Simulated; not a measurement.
# InSn2Te3: from a guess to a relaxed structure, part 2 of 3

Where does this trial cell of InSn2Te3 go when cell and atoms are let free?

DFT PBE, scalar-relativistic, plane waves, PAW. The steps go on from the part before.

## 4. Full relaxation

The end of the coarse run is made exact in the group found at a tolerance of 0.06 Å and reduced to its primitive cell.

The input, input.yaml:

```yaml
crystal:
  lattice:
    - [0.0, 5.9872129654, 5.9892536644]
    - [3.1060669063, 0.0, 5.9892536644]
    - [3.1060669063, 5.9872129654, 0.0]
  atoms:
    - { symbol: In, position: [0.5, 0.5, 0.5] }
    - { symbol: Sn, position: [0.2515357102, 0.2515357102, 0.7484642898] }
    - { symbol: Sn, position: [0.7484642898, 0.7484642898, 0.2515357102] }
    - { symbol: Te, position: [0.5, 0.5, 0.0] }
    - { symbol: Te, position: [0.0, 0.0, 0.5] }
    - { symbol: Te, position: [0.0, 0.0, 0.0] }
basis:
  ecutwfc: 420
kpoints:
  mp_grid: { grid: [8, 8, 8] }
hamiltonian:
  xc: pbe
scf:
  occupations: { method: gaussian, width: 0.1 }
output:
  forces: true
  stress: true
  eigenvalues: true
relax:
  adjacent_minimum: "off"
  f_tol: 0.01
  max_steps: 80
  cell: { stress_tol: 0.05 }
```

On the command line:

```bash
$ dft run input.yaml --threads 1 --pin off --max-ram 2560MiB --backend cpu --events-out ev --progress --plain --runs-dir out
```

What it wrote:

```text
Warning: RAYON_NUM_THREADS=1 ignored (pool sized by the plan → 1); use --threads N
Engine: dft, x86_64-unknown-linux-gnu
Pseudopotentials: kind: paw
Pseudopotential: In, paw, valence charge 13, recommended cutoff 420 eV (normal), In.paw
Pseudopotential: Sn, paw, valence charge 14, recommended cutoff 420 eV (normal), Sn.paw
Pseudopotential: Te, paw, valence charge 16, recommended cutoff 420 eV (normal), Te.paw
Functional definition: PBE
  parameter kappa = 0.804
  parameter beta = 0.06672455060314922
  exchange = pbe_x(kappa = kappa, mu = beta*pi^2/3)
  correlation = pbe_c(beta = beta)
Crystal: 6 atoms, lattice volume = 222.761 Å³
Basis set: ecut = 420 eV, 4383 PW (Γ), exchange–correlation on 120×96×96 points (8 copies of the dense FFT grid, shifted against one another)
Bands: 54, of which v1, the nominal top of the filled ones, is band 45 counted from 1 (44 counted from 0)
Symmetry: 8 space group operations
Space group: Fmmm (ITA 69), of the structure as read, at distance tolerance 6.1e-5 Å
k-points: 95 of 512
Non-local potential: In, projectors of the file, l = 0: 2, l = 1: 2, l = 2: 2, l = 3: 2
Non-local potential: Sn, projectors of the file, l = 0: 2, l = 1: 2, l = 2: 2, l = 3: 2
Non-local potential: Te, projectors of the file, l = 0: 2, l = 1: 2, l = 2: 2, l = 3: 2
PAW form: soft (Blöchl's): semilocal exchange-correlation on the pseudo side does not see the compensation charge
PAW one-centre angular grid: In, 590 points (default); XC on 64 Gauss nodes
PAW one-centre angular grid: Sn, 590 points (default); XC on 64 Gauss nodes
PAW one-centre angular grid: Te, 590 points (default); XC on 64 Gauss nodes
Initial density: superposition of atomic densities (neutral atoms: chi_scale 0, normalization atom), corrected by the library's trained network
Initial wavefunctions: pseudopotential atomic-orbital guess
Functional: x = pbe(κ = 0.804, μ = 0.2195149727645171), c = pbe(β = 0.06672455060314922)
SCF iter   1: F=—  HF=-38584.259943 eV  |F-HF|=—  |Δ(HF+E_count)|=         —  Δρ=3.12e-3  dr2=5.24e-2  ethr=1.77e-3  ⟨swp⟩=8.4  Hψ=21834  notcnv=0  defer=15
preconditioner: auto → LDOS  [metal: Δε(μ)=0.006 eV  Ē_g=9.984 eV  σ=0.100 eV  W_gap=0.03  n_scr=46 (ndim 8)  ℏωp=15.5 eV  f_vac=0.119  D(μ)=6.06/eV (n_scr^D=38)  β→1.0]
SCF iter   2: F=—  HF=-38584.248229 eV  |F-HF|=—  |Δ(HF+E_count)|=   1.17e-2  Δρ=1.50e-3  dr2=4.73e-3  ethr=5.89e-5  ⟨swp⟩=2.3  Hψ=8558  notcnv=0  defer=146
SCF iter   3: F=—  HF=-38584.248136 eV  |F-HF|=—  |Δ(HF+E_count)|=   9.31e-5  Δρ=4.34e-4  dr2=6.94e-4  ethr=5.31e-6  ⟨swp⟩=2.0  Hψ=7654  notcnv=0  defer=146
SCF iter   4: F=—  HF=-38584.248107 eV  |F-HF|=—  |Δ(HF+E_count)|=   2.97e-5  Δρ=2.13e-4  dr2=1.50e-4  ethr=7.80e-7  ⟨swp⟩=2.0  Hψ=7648  notcnv=0  defer=146
SCF iter   5: F=—  HF=-38584.248069 eV  |F-HF|=—  |Δ(HF+E_count)|=   3.81e-5  Δρ=4.04e-5  dr2=8.99e-6  ethr=1.68e-7  ⟨swp⟩=2.0  Hψ=7641  notcnv=0  defer=146
SCF iter   6: F=—  HF=-38584.248070 eV  |F-HF|=—  |Δ(HF+E_count)|=   1.74e-6  Δρ=1.50e-5  dr2=6.61e-7  ethr=1.01e-8  ⟨swp⟩=2.0  Hψ=7687  notcnv=0  defer=146
SCF iter   7: F=-38584.248070 eV  HF=-38584.248070 eV  |F-HF|=5.50e-8  |Δ(HF+E_count)|=   1.08e-7  Δρ=4.37e-6  dr2=6.41e-8  ethr=1.12e-10  ⟨swp⟩=11.9  Hψ=25133  notcnv=0
SCF 1 converged in 7 iterations: F = -38584.248070 eV  dr2 = 6.41e-8
relax step   1: F+E_penalty+E_count = -38584.24807036 eV  Δ(F+E_penalty+E_count) = +0.000e0 eV  max|allowed force component| = 1.088e-1 eV/Å  Δτ_max = 0.0000 Å  P = +0.061 GPa  Ω = 222.761 Å³  (7 SCF iters, dr2 threshold 1.00e-7 eV, accepted)
Crystal: 6 atoms, lattice volume = 223.011 Å³
Basis set: ecut = 420 eV, 4373 PW (Γ), exchange–correlation on 120×96×96 points (8 copies of the dense FFT grid, shifted against one another)
Initial density: handed on by an earlier stage of this run
Initial wavefunctions: those handed on with the density
iter 1 solved again at ethr=4.19e-6 eV; its pass at ethr=3.10e-3 eV (dr2=3.73e-3 eV) is discarded
SCF iter   1: F=—  HF=-38584.267713 eV  |F-HF|=—  |Δ(HF+E_count)|=         —  Δρ=7.60e-4  dr2=3.71e-3  ethr=4.19e-6  ⟨swp⟩=2.2  Hψ=29186  notcnv=0
preconditioner: auto → LDOS  [metal: Δε(μ)=0.006 eV  Ē_g=9.981 eV  σ=0.100 eV  W_gap=0.03  n_scr=50 (ndim 8)  ℏωp=15.5 eV  f_vac=0.113  D(μ)=6.89/eV (n_scr^D=50)  β→1.0]
SCF iter   2: F=—  HF=-38584.267131 eV  |F-HF|=—  |Δ(HF+E_count)|=   5.81e-4  Δρ=2.38e-4  dr2=3.17e-4  ethr=4.17e-6  ⟨swp⟩=2.0  Hψ=6187  notcnv=0
SCF iter   3: F=—  HF=-38584.267130 eV  |F-HF|=—  |Δ(HF+E_count)|=   1.78e-6  Δρ=9.20e-5  dr2=3.01e-5  ethr=3.56e-7  ⟨swp⟩=2.1  Hψ=7830  notcnv=0
SCF iter   4: F=—  HF=-38584.267123 eV  |F-HF|=—  |Δ(HF+E_count)|=   6.22e-6  Δρ=3.95e-5  dr2=4.70e-6  ethr=3.38e-8  ⟨swp⟩=2.0  Hψ=7958  notcnv=0
SCF iter   5: F=-38584.267122 eV  HF=-38584.267122 eV  |F-HF|=1.10e-8  |Δ(HF+E_count)|=   1.78e-6  Δρ=5.77e-6  dr2=1.08e-7  ethr=6.74e-10  ⟨swp⟩=5.7  Hψ=24442  notcnv=0
SCF 2 converged in 5 iterations: F = -38584.267122 eV  dr2 = 1.08e-7
relax step   2: F+E_penalty+E_count = -38584.26712160 eV  Δ(F+E_penalty+E_count) = -1.905e-2 eV  max|allowed force component| = 6.482e-3 eV/Å  Δτ_max = 0.0231 Å  P = -0.071 GPa  Ω = 223.011 Å³  energy of the carried Pulay correction = -3.708e-5 eV  (5 SCF iters, dr2 threshold 6.00e-7 eV, accepted)
Crystal: 6 atoms, lattice volume = 219.656 Å³
Basis set: ecut = 420 eV, 4297 PW (Γ), exchange–correlation on 120×96×96 points (8 copies of the dense FFT grid, shifted against one another)
iter 1 solved again at ethr=2.51e-5 eV; its pass at ethr=3.10e-3 eV (dr2=2.23e-2 eV) is discarded
SCF iter   1: F=—  HF=-38584.305474 eV  |F-HF|=—  |Δ(HF+E_count)|=         —  Δρ=2.14e-3  dr2=2.15e-2  ethr=2.51e-5  ⟨swp⟩=2.0  Hψ=28325  notcnv=0
preconditioner: auto → LDOS  [metal: Δε(μ)=0.002 eV  Ē_g=9.986 eV  σ=0.100 eV  W_gap=0.01  n_scr=50 (ndim 8)  ℏωp=15.6 eV  f_vac=0.103  D(μ)=5.53/eV (n_scr^D=36)  β→1.0]
SCF iter   2: F=—  HF=-38584.300534 eV  |F-HF|=—  |Δ(HF+E_count)|=   4.94e-3  Δρ=7.06e-4  dr2=1.49e-3  ethr=2.42e-5  ⟨swp⟩=2.0  Hψ=6512  notcnv=0
SCF iter   3: F=—  HF=-38584.300651 eV  |F-HF|=—  |Δ(HF+E_count)|=   1.17e-4  Δρ=2.81e-4  dr2=2.45e-4  ethr=1.68e-6  ⟨swp⟩=2.0  Hψ=7963  notcnv=0
SCF iter   4: F=—  HF=-38584.300603 eV  |F-HF|=—  |Δ(HF+E_count)|=   4.85e-5  Δρ=1.28e-4  dr2=4.73e-5  ethr=2.75e-7  ⟨swp⟩=2.0  Hψ=7925  notcnv=0
SCF iter   5: F=—  HF=-38584.300590 eV  |F-HF|=—  |Δ(HF+E_count)|=   1.23e-5  Δρ=2.91e-5  dr2=2.98e-6  ethr=5.31e-8  ⟨swp⟩=2.0  Hψ=7925  notcnv=0
SCF iter   6: F=-38584.300590 eV  HF=-38584.300590 eV  |F-HF|=1.67e-7  |Δ(HF+E_count)|=   1.11e-7  Δρ=9.98e-6  dr2=3.00e-7  ethr=6.74e-10  ⟨swp⟩=8.7  Hψ=23289  notcnv=0
SCF 3 converged in 6 iterations: F = -38584.300590 eV  dr2 = 3.00e-7
relax step   3: F+E_penalty+E_count = -38584.30059017 eV  Δ(F+E_penalty+E_count) = -3.347e-2 eV  max|allowed force component| = 8.885e-2 eV/Å  Δτ_max = 0.0321 Å  P = +0.110 GPa  Ω = 219.656 Å³  energy of the carried Pulay correction = +4.647e-4 eV  (6 SCF iters, dr2 threshold 6.00e-7 eV, accepted)
Crystal: 6 atoms, lattice volume = 222.456 Å³
Basis set: ecut = 420 eV, 4337 PW (Γ), exchange–correlation on 120×96×96 points (8 copies of the dense FFT grid, shifted against one another)
iter 1 solved again at ethr=1.04e-5 eV; its pass at ethr=3.10e-3 eV (dr2=9.24e-3 eV) is discarded
SCF iter   1: F=—  HF=-38584.304906 eV  |F-HF|=—  |Δ(HF+E_count)|=         —  Δρ=8.56e-4  dr2=9.02e-3  ethr=1.04e-5  ⟨swp⟩=1.5  Hψ=24635  notcnv=0
preconditioner: auto → LDOS  [metal: Δε(μ)=0.008 eV  Ē_g=9.922 eV  σ=0.100 eV  W_gap=0.04  n_scr=46 (ndim 8)  ℏωp=15.5 eV  f_vac=0.108  D(μ)=6.13/eV (n_scr^D=42)  β→1.0]
SCF iter   2: F=—  HF=-38584.303639 eV  |F-HF|=—  |Δ(HF+E_count)|=   1.27e-3  Δρ=2.25e-4  dr2=5.21e-4  ethr=1.01e-5  ⟨swp⟩=1.3  Hψ=5165  notcnv=0
SCF iter   3: F=—  HF=-38584.303588 eV  |F-HF|=—  |Δ(HF+E_count)|=   5.07e-5  Δρ=7.21e-5  dr2=1.74e-5  ethr=5.86e-7  ⟨swp⟩=2.0  Hψ=6064  notcnv=0
SCF iter   4: F=—  HF=-38584.303576 eV  |F-HF|=—  |Δ(HF+E_count)|=   1.17e-5  Δρ=3.00e-5  dr2=1.89e-6  ethr=1.96e-8  ⟨swp⟩=2.0  Hψ=7972  notcnv=0
SCF iter   5: F=-38584.303576 eV  HF=-38584.303576 eV  |F-HF|=2.28e-8  |Δ(HF+E_count)|=   2.94e-8  Δρ=7.31e-6  dr2=2.16e-7  ethr=5.54e-10  ⟨swp⟩=8.3  Hψ=22835  notcnv=0
SCF 4 converged in 5 iterations: F = -38584.303576 eV  dr2 = 2.16e-7
relax step   4: F+E_penalty+E_count = -38584.30357642 eV  Δ(F+E_penalty+E_count) = -2.986e-3 eV  max|allowed force component| = 5.494e-2 eV/Å  Δτ_max = 0.0137 Å  P = -0.282 GPa  Ω = 222.456 Å³  energy of the carried Pulay correction = +4.518e-5 eV  (5 SCF iters, dr2 threshold 4.93e-7 eV, accepted)
Crystal: 6 atoms, lattice volume = 220.090 Å³
iter 1 solved again at ethr=3.27e-6 eV; its pass at ethr=3.10e-3 eV (dr2=2.91e-3 eV) is discarded
SCF iter   1: F=—  HF=-38584.306234 eV  |F-HF|=—  |Δ(HF+E_count)|=         —  Δρ=6.04e-4  dr2=2.90e-3  ethr=3.27e-6  ⟨swp⟩=2.0  Hψ=26591  notcnv=0
preconditioner: auto → LDOS  [metal: Δε(μ)=0.008 eV  Ē_g=9.956 eV  σ=0.100 eV  W_gap=0.04  n_scr=46 (ndim 8)  ℏωp=15.6 eV  f_vac=0.105  D(μ)=5.88/eV (n_scr^D=36)  β→1.0]
SCF iter   2: F=—  HF=-38584.305808 eV  |F-HF|=—  |Δ(HF+E_count)|=   4.26e-4  Δρ=1.67e-4  dr2=1.32e-4  ethr=3.26e-6  ⟨swp⟩=1.7  Hψ=5291  notcnv=0
SCF iter   3: F=—  HF=-38584.305817 eV  |F-HF|=—  |Δ(HF+E_count)|=   9.40e-6  Δρ=1.05e-4  dr2=3.23e-5  ethr=1.49e-7  ⟨swp⟩=2.0  Hψ=7947  notcnv=0
SCF iter   4: F=—  HF=-38584.305806 eV  |F-HF|=—  |Δ(HF+E_count)|=   1.05e-5  Δρ=2.41e-5  dr2=1.61e-6  ethr=3.63e-8  ⟨swp⟩=2.0  Hψ=7929  notcnv=0
SCF iter   5: F=-38584.305807 eV  HF=-38584.305807 eV  |F-HF|=1.71e-8  |Δ(HF+E_count)|=   8.01e-8  Δρ=5.92e-6  dr2=1.15e-7  ethr=2.59e-10  ⟨swp⟩=8.0  Hψ=23147  notcnv=0
SCF 5 converged in 5 iterations: F = -38584.305807 eV  dr2 = 1.15e-7
relax step   5: F+E_penalty+E_count = -38584.30580654 eV  Δ(F+E_penalty+E_count) = -2.230e-3 eV  max|allowed force component| = 5.760e-2 eV/Å  Δτ_max = 0.0251 Å  P = +0.030 GPa  Ω = 220.090 Å³  energy of the carried Pulay correction = +3.993e-4 eV  (5 SCF iters, dr2 threshold 2.30e-7 eV, accepted)
Crystal: 6 atoms, lattice volume = 220.205 Å³
Basis set: ecut = 420 eV, 4289 PW (Γ), exchange–correlation on 120×96×96 points (8 copies of the dense FFT grid, shifted against one another)
iter 1 solved again at ethr=2.10e-7 eV; its pass at ethr=3.10e-3 eV (dr2=1.87e-4 eV) is discarded
SCF iter   1: F=—  HF=-38584.306670 eV  |F-HF|=—  |Δ(HF+E_count)|=         —  Δρ=2.81e-4  dr2=2.11e-4  ethr=2.10e-7  ⟨swp⟩=3.0  Hψ=26081  notcnv=0
preconditioner: auto → LDOS  [metal: Δε(μ)=0.002 eV  Ē_g=9.955 eV  σ=0.100 eV  W_gap=0.01  n_scr=46 (ndim 8)  ℏωp=15.6 eV  f_vac=0.105  D(μ)=5.98/eV (n_scr^D=40)  β→1.0]
SCF iter   2: F=—  HF=-38584.306641 eV  |F-HF|=—  |Δ(HF+E_count)|=   2.93e-5  Δρ=7.67e-5  dr2=2.08e-5  ethr=2.10e-7  ⟨swp⟩=2.0  Hψ=6796  notcnv=0
SCF iter   3: F=—  HF=-38584.306642 eV  |F-HF|=—  |Δ(HF+E_count)|=   1.04e-6  Δρ=5.16e-5  dr2=4.65e-6  ethr=2.33e-8  ⟨swp⟩=2.0  Hψ=7947  notcnv=0
SCF iter   4: F=—  HF=-38584.306640 eV  |F-HF|=—  |Δ(HF+E_count)|=   1.82e-6  Δρ=1.14e-5  dr2=3.72e-7  ethr=5.22e-9  ⟨swp⟩=2.0  Hψ=7904  notcnv=0
SCF iter   5: F=-38584.306640 eV  HF=-38584.306640 eV  |F-HF|=6.04e-10  |Δ(HF+E_count)|=   4.71e-8  Δρ=2.05e-6  dr2=1.38e-8  ethr=2.33e-10  ⟨swp⟩=7.4  Hψ=21414  notcnv=0
SCF 6 converged in 5 iterations: F = -38584.306640 eV  dr2 = 1.38e-8
relax step   6: F+E_penalty+E_count = -38584.30664003 eV  Δ(F+E_penalty+E_count) = -8.335e-4 eV  max|allowed force component| = 6.509e-3 eV/Å  Δτ_max = 0.0139 Å  P = +0.008 GPa  Ω = 220.205 Å³  energy of the carried Pulay correction = +3.819e-4 eV  (5 SCF iters, dr2 threshold 2.07e-7 eV, accepted)
Basis set: ecut = 420 eV, 4289 PW (Γ), exchange–correlation on 120×96×90 points (8 copies of the dense FFT grid, shifted against one another)
Initial wavefunctions: pseudopotential atomic-orbital guess (no wavefunctions were taken with the density)
iter 1 solved again at ethr=3.16e-7 eV; its pass at ethr=3.10e-3 eV (dr2=2.81e-4 eV) is discarded
SCF iter   1: F=—  HF=-38584.304951 eV  |F-HF|=—  |Δ(HF+E_count)|=         —  Δρ=1.53e-4  dr2=2.18e-6  ethr=3.16e-7  ⟨swp⟩=3.6  Hψ=35249  notcnv=0
preconditioner: auto → LDOS  [metal: Δε(μ)=0.003 eV  Ē_g=9.956 eV  σ=0.100 eV  W_gap=0.02  n_scr=46 (ndim 8)  ℏωp=15.6 eV  f_vac=0.105  D(μ)=5.97/eV (n_scr^D=40)  β→1.0]
SCF iter   2: F=—  HF=-38584.306437 eV  |F-HF|=—  |Δ(HF+E_count)|=   1.49e-3  Δρ=7.15e-6  dr2=3.41e-7  ethr=2.45e-9  ⟨swp⟩=2.9  Hψ=7202  notcnv=0
SCF iter   3: F=—  HF=-38584.306437 eV  |F-HF|=—  |Δ(HF+E_count)|=   4.17e-8  Δρ=2.52e-6  dr2=4.23e-8  ethr=3.83e-10  ⟨swp⟩=2.0  Hψ=6241  notcnv=0
SCF iter   4: F=—  HF=-38584.306437 eV  |F-HF|=—  |Δ(HF+E_count)|=   1.04e-7  Δρ=1.43e-6  dr2=6.71e-9  ethr=4.75e-11  ⟨swp⟩=2.0  Hψ=7012  notcnv=0
SCF iter   5: F=—  HF=-38584.306437 eV  |F-HF|=—  |Δ(HF+E_count)|=   1.21e-9  Δρ=4.94e-7  dr2=6.06e-10  ethr=7.54e-12  ⟨swp⟩=2.0  Hψ=7963  notcnv=0
SCF iter   6: F=—  HF=-38584.306437 eV  |F-HF|=—  |Δ(HF+E_count)|=  1.82e-10  Δρ=1.37e-7  dr2=6.97e-11  ethr=1.00e-12  ⟨swp⟩=2.0  Hψ=6995  notcnv=0
SCF iter   7: F=-38584.306437 eV  HF=-38584.306437 eV  |F-HF|=7.28e-12  |Δ(HF+E_count)|=  5.82e-11  Δρ=4.97e-8  dr2=7.00e-12  ethr=1.00e-12  ⟨swp⟩=6.2  Hψ=19400  notcnv=0
SCF 7 converged in 7 iterations: F = -38584.306437 eV  dr2 = 7.00e-12
relax step   7: F+E_penalty+E_count = -38584.30643677 eV  Δ(F+E_penalty+E_count) = +2.033e-4 eV  max|allowed force component| = 6.485e-3 eV/Å  Δτ_max = 0.0000 Å  P = +0.004 GPa  Ω = 220.205 Å³  stress off target by 3.15e-2 GPa  SCF on the basis re-selected at this cell (its energy is not comparable with the rows above)  (7 SCF iters)
basis re-selected at this cell: Δ(F+E_penalty+E_count) = +2.033e-4 eV, ΔP = -0.003 GPa vs the last step (what re-selecting the basis moved, of the pressure what is left beyond the Pulay correction that the steps carried, after the strain that the cell walked since its last selection, with what the two solves' SCF thresholds leave and, on support functions, any second-order correction that the steps lacked; it is no measure of the basis error at this ecutwfc). The dense FFT grid was sized anew with the basis: this SCF ran on 60×48×45 points, the steps before it on 60×48×48, so part of this shift can come from that change (see relax.cell in the input reference). This SCF's stress stands 3.15e-2 GPa from its target on what of the cell is left free (relax.cell.stress_tol is 5.00e-2 GPa) and its largest allowed force component is 6.49e-3 eV/Å (relax.f_tol is 1.00e-2 eV/Å): within both
SCF converged after 7 iterations
Free energy (F): -38584.306437 eV
Harris-Foulkes:  -38584.306437 eV  (|F-HF|=7.28e-12)
Internal energy: -38584.276573 eV  (E = F + TS)
E sigma→0 (E₀):  -38584.291505 eV
Entropy (-TS):   -0.029864 eV (-4.977 meV/atom)
Fermi energy:    7.096265 eV
--- Per-component energies (eV) ---
  E_band       = -1194.312390
  E_kinetic    = 1150.320345
  E_local      = -8407.878760  (includes V_loc(G=0)·N_el)
  E_nonlocal   = -630.476877
  E_hartree    = 4718.313506
  E_xc         = -1351.359561
  E_vxc        = -600.337524  (∫ρ·V_xc dr)
  E_paw        = -26407.517903  (= ΣΔE_a)
  E_vpaw       = -2142.566189  (= ΣTr[D̂ρ^β])
  E_aug_tail   = -0.000558  (compensation charges beyond the density's cutoff)
  E_ewald      = -7655.676765
  E_smearing   = -0.029864  (= −TS)
  E_closure    = 0.000000  (closes the sum)
  Σ components = -38584.306437   (vs F -38584.306437, Δ=0.00e0)
--- Forces (eV/Å), atoms counted from 1 ---
  atom   1  In     0.00000000     0.00000000    -0.00000000
  atom   2  Sn     0.00000000     0.00000000    -0.00648527
  atom   3  Sn     0.00000000     0.00000000     0.00648527
  atom   4  Te     0.00000000    -0.00000000    -0.00000000
  atom   5  Te     0.00000000     0.00000000     0.00000000
  atom   6  Te     0.00000000     0.00000000     0.00000000
  max |Σ_I F_I| component: 1.89e-29 eV/Å
--- Stress (GPa, compression-positive) ---
       -0.004287       0.000000       0.000000
        0.000000      -0.014070       0.000000
        0.000000       0.000000       0.031457
  P = ⅓ Tr σ = 0.0044 GPa (0.044 kbar)
--- Band table (eV; the first three rows and the last of 95) ---
  k-point 0: bands = ["-30.3384", "-30.3195", "-30.3149", "-30.2669", "-30.2628", "-29.7892", "-29.7738", "-29.7600", "-29.7403", "-29.6214", "-29.6101", "-29.5595", "-29.5542", "-29.5310", "-29.5174", "-14.6290", "-14.5846", "-14.5691", "-14.5677", "-14.5602", "-14.5453", "-14.4981", "-14.4820", "-14.4099", "-14.3633", "-7.4005", "-7.3546", "-7.3477", "-7.3042", "-7.2861", "-5.5511", "-3.2066", "-2.5560", "-0.5366", "1.2961", "1.6365", "2.4769", "2.6327", "2.7647", "3.0405", "4.8200", "5.8549", "6.4377", "7.2451", "8.0974", "8.2389", "9.0130", "9.3260", "9.5337", "10.3073", "10.8146", "11.0755", "12.5418", "13.2658"]
  k-point 1: bands = ["-30.3384", "-30.3195", "-30.3149", "-30.2669", "-30.2628", "-29.7874", "-29.7732", "-29.7607", "-29.7420", "-29.6209", "-29.6105", "-29.5593", "-29.5544", "-29.5306", "-29.5180", "-14.6249", "-14.5853", "-14.5676", "-14.5663", "-14.5605", "-14.5410", "-14.5008", "-14.4792", "-14.4129", "-14.3710", "-7.3970", "-7.3534", "-7.3472", "-7.3043", "-7.2862", "-5.4995", "-3.2556", "-2.6928", "-0.5626", "1.1297", "1.8029", "2.1474", "2.7561", "2.8947", "3.7034", "5.1569", "5.8526", "6.2716", "7.2310", "7.9454", "8.2435", "8.7541", "8.8404", "9.1322", "10.5463", "10.9784", "11.2912", "12.0194", "12.8645"]
  k-point 2: bands = ["-30.3382", "-30.3195", "-30.3147", "-30.2669", "-30.2627", "-29.7825", "-29.7712", "-29.7627", "-29.7468", "-29.6197", "-29.6117", "-29.5588", "-29.5551", "-29.5293", "-29.5197", "-14.6152", "-14.5874", "-14.5667", "-14.5613", "-14.5587", "-14.5267", "-14.5085", "-14.4711", "-14.4217", "-14.3927", "-7.3888", "-7.3517", "-7.3446", "-7.3044", "-7.2864", "-5.3526", "-3.4305", "-2.9588", "-0.5918", "0.7395", "1.6009", "2.5195", "3.2109", "3.3970", "4.6522", "5.7227", "5.8610", "6.2050", "7.0515", "7.2833", "7.7685", "7.9526", "8.4420", "9.0343", "10.4612", "11.1137", "11.3330", "11.9398", "12.4607"]
  k-point 94: bands = ["-30.3384", "-30.3195", "-30.3149", "-30.2669", "-30.2627", "-29.7892", "-29.7738", "-29.7600", "-29.7403", "-29.6214", "-29.6101", "-29.5595", "-29.5542", "-29.5310", "-29.5174", "-14.6286", "-14.5867", "-14.5691", "-14.5676", "-14.5604", "-14.5415", "-14.4980", "-14.4821", "-14.4097", "-14.3653", "-7.3980", "-7.3540", "-7.3477", "-7.3027", "-7.2864", "-5.4831", "-3.1905", "-2.5625", "-1.2067", "1.1247", "1.6500", "2.2327", "2.6822", "3.9241", "4.4609", "5.0885", "5.4953", "6.5718", "6.6699", "8.1934", "8.2050", "8.2644", "8.3080", "9.4972", "9.6123", "10.7136", "11.6117", "11.7977", "12.8555"]
--- Relaxed structure (6 steps of the walk, 6 accepted, 1 SCFs on fresh bases) ---
  F+E_penalty+E_count = -38584.30643677 eV   max|allowed force component| = 6.485e-3 eV/Å   (the final SCF, on the basis selected at the relaxed cell)
  cell:  # Å, volume = 220.2052 Å³
    - [0.0, 5.6667084603837745, 6.051556358358799]
    - [3.2106996392824185, 0.0, 6.051556358358799]
    - [3.2106996392824185, 5.6667084603837745, 0.0]
  atoms:
    - { symbol: In, position: [0.49999999999999994, 0.49999999999999994, 0.5] }
    - { symbol: Sn, position: [0.2540638636897705, 0.2540638636897705, 0.7459361363102295] }
    - { symbol: Sn, position: [0.7459361363102295, 0.7459361363102295, 0.2540638636897705] }
    - { symbol: Te, position: [0.49999999999999994, 0.49999999999999994, 5.551115123125783e-17] }
    - { symbol: Te, position: [-4.827322326452704e-20, -4.827322326452704e-20, 0.5] }
    - { symbol: Te, position: [-4.827322326452694e-20, -4.827322326452694e-20, 4.827322326452694e-20] }
```

Run time: 9.4 min. Hardware: 1 thread of Intel Xeon at 2.70GHz, shared host; peak memory 1.1 GiB.

The steps of the relaxation:

```
step  E - E(step 1) (eV/cell)  largest force component (eV/Å)  pressure (GPa)  volume (Å³)
   1                   0.0000                          0.1088            0.06       222.76
   2                  -0.0191                          0.0065           -0.07       223.01
   3                  -0.0525                          0.0889            0.11       219.66
   4                  -0.0555                          0.0549           -0.28       222.46
   5                  -0.0577                          0.0576            0.03       220.09
   6                  -0.0586                          0.0065            0.01       220.21
   7                  -0.0584                          0.0065            0.00       220.21
```

Step 1 is the start. Step 7 repeats the geometry before it on a plane-wave basis chosen anew for that cell, so its energy need not be comparable with the rows above.

Lengths and angles in the start's conventional setting:

|  | before | after | change |
| --- | --- | --- | --- |
| a (Å) | 6.212 | 6.421 | +3.4 % |
| b (Å) | 11.974 | 11.333 | -5.4 % |
| c (Å) | 11.979 | 12.103 | +1.0 % |
| volume (Å³/atom) | 37.13 | 36.70 | -1.1 % |
| shortest distance (Å) | 2.976 | 2.977 | 0.0 % |
| space group (0.01 Å) | Fmmm | Fmmm | same |

Forces and stress were held to the start's 8 operations: a distortion of lower symmetry was not tested.

[end of part 2 of 3]
